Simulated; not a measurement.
# Mo2C: the cost of one run

Computed with an electronic-structure code (DFT PBE, scalar-relativistic, plane waves, PAW, unless a step's input says otherwise).

### Step 1. The system as given

The structure is cubic, space group Fm-3m (No. 225). The conventional cell has a = 6.384 Å, b = 6.384 Å, c = 6.384 Å, α = 90.00°, β = 90.00°, γ = 90.00°. Around Mo (site symmetry -43m) lie 4 C at 2.76 Å. Around C (site symmetry m-3m) lie 8 Mo at 2.76 Å.

As a file:

```cif
data_structure
_symmetry_space_group_name_H-M 'Fm-3m'
_symmetry_Int_Tables_number 225
_cell_length_a 6.3844
_cell_length_b 6.3844
_cell_length_c 6.3844
_cell_angle_alpha 90.000
_cell_angle_beta 90.000
_cell_angle_gamma 90.000
_cell_volume 260.24
loop_
_atom_site_label
_atom_site_type_symbol
_atom_site_symmetry_multiplicity
_atom_site_Wyckoff_symbol
_atom_site_fract_x
_atom_site_fract_y
_atom_site_fract_z
_atom_site_occupancy
Mo1 Mo 8 c 0.25000 0.25000 0.75000 1
C1 C 4 a 0.00000 0.00000 0.00000 1
```

The cell is invented: species swapped into a database cell of Ca2Si (Fm-3m, No. 225), with Mo on the Ca sites and C on the Si sites. Lengths come from tabulated atomic sizes and are only a guess.

### Step 2. The guess as it stands, on a coarse mesh

The input, input.yaml:

```yaml
crystal:
  lattice:
    - [0.0, 3.19222137, 3.19222137]
    - [3.19222137, 0.0, 3.19222137]
    - [3.19222137, 3.19222137, 0.0]
  atoms:
    - { symbol: Mo, position: [0.75, 0.75, 0.75] }
    - { symbol: Mo, position: [0.25, 0.25, 0.25] }
    - { symbol: C, position: [0.0, 0.0, 0.0] }
basis:
  ecutwfc: 420
kpoints:
  mp_grid: { grid: [6, 6, 6] }
hamiltonian:
  xc: pbe
scf:
  occupations: { method: gaussian, width: 0.1 }
  lower_state_search: "off"
output:
  forces: true
  stress: true
  eigenvalues: true
```

On the command line:

```bash
$ dft run input.yaml --threads 1 --pin off --max-ram 2048MiB --backend cpu --events-out ev --progress --plain --runs-dir out
```

What time and memory should one allow on 1 thread of Arm Neoverse V2, shared host?

About 1.1 s, with a peak of 0.3 GiB.
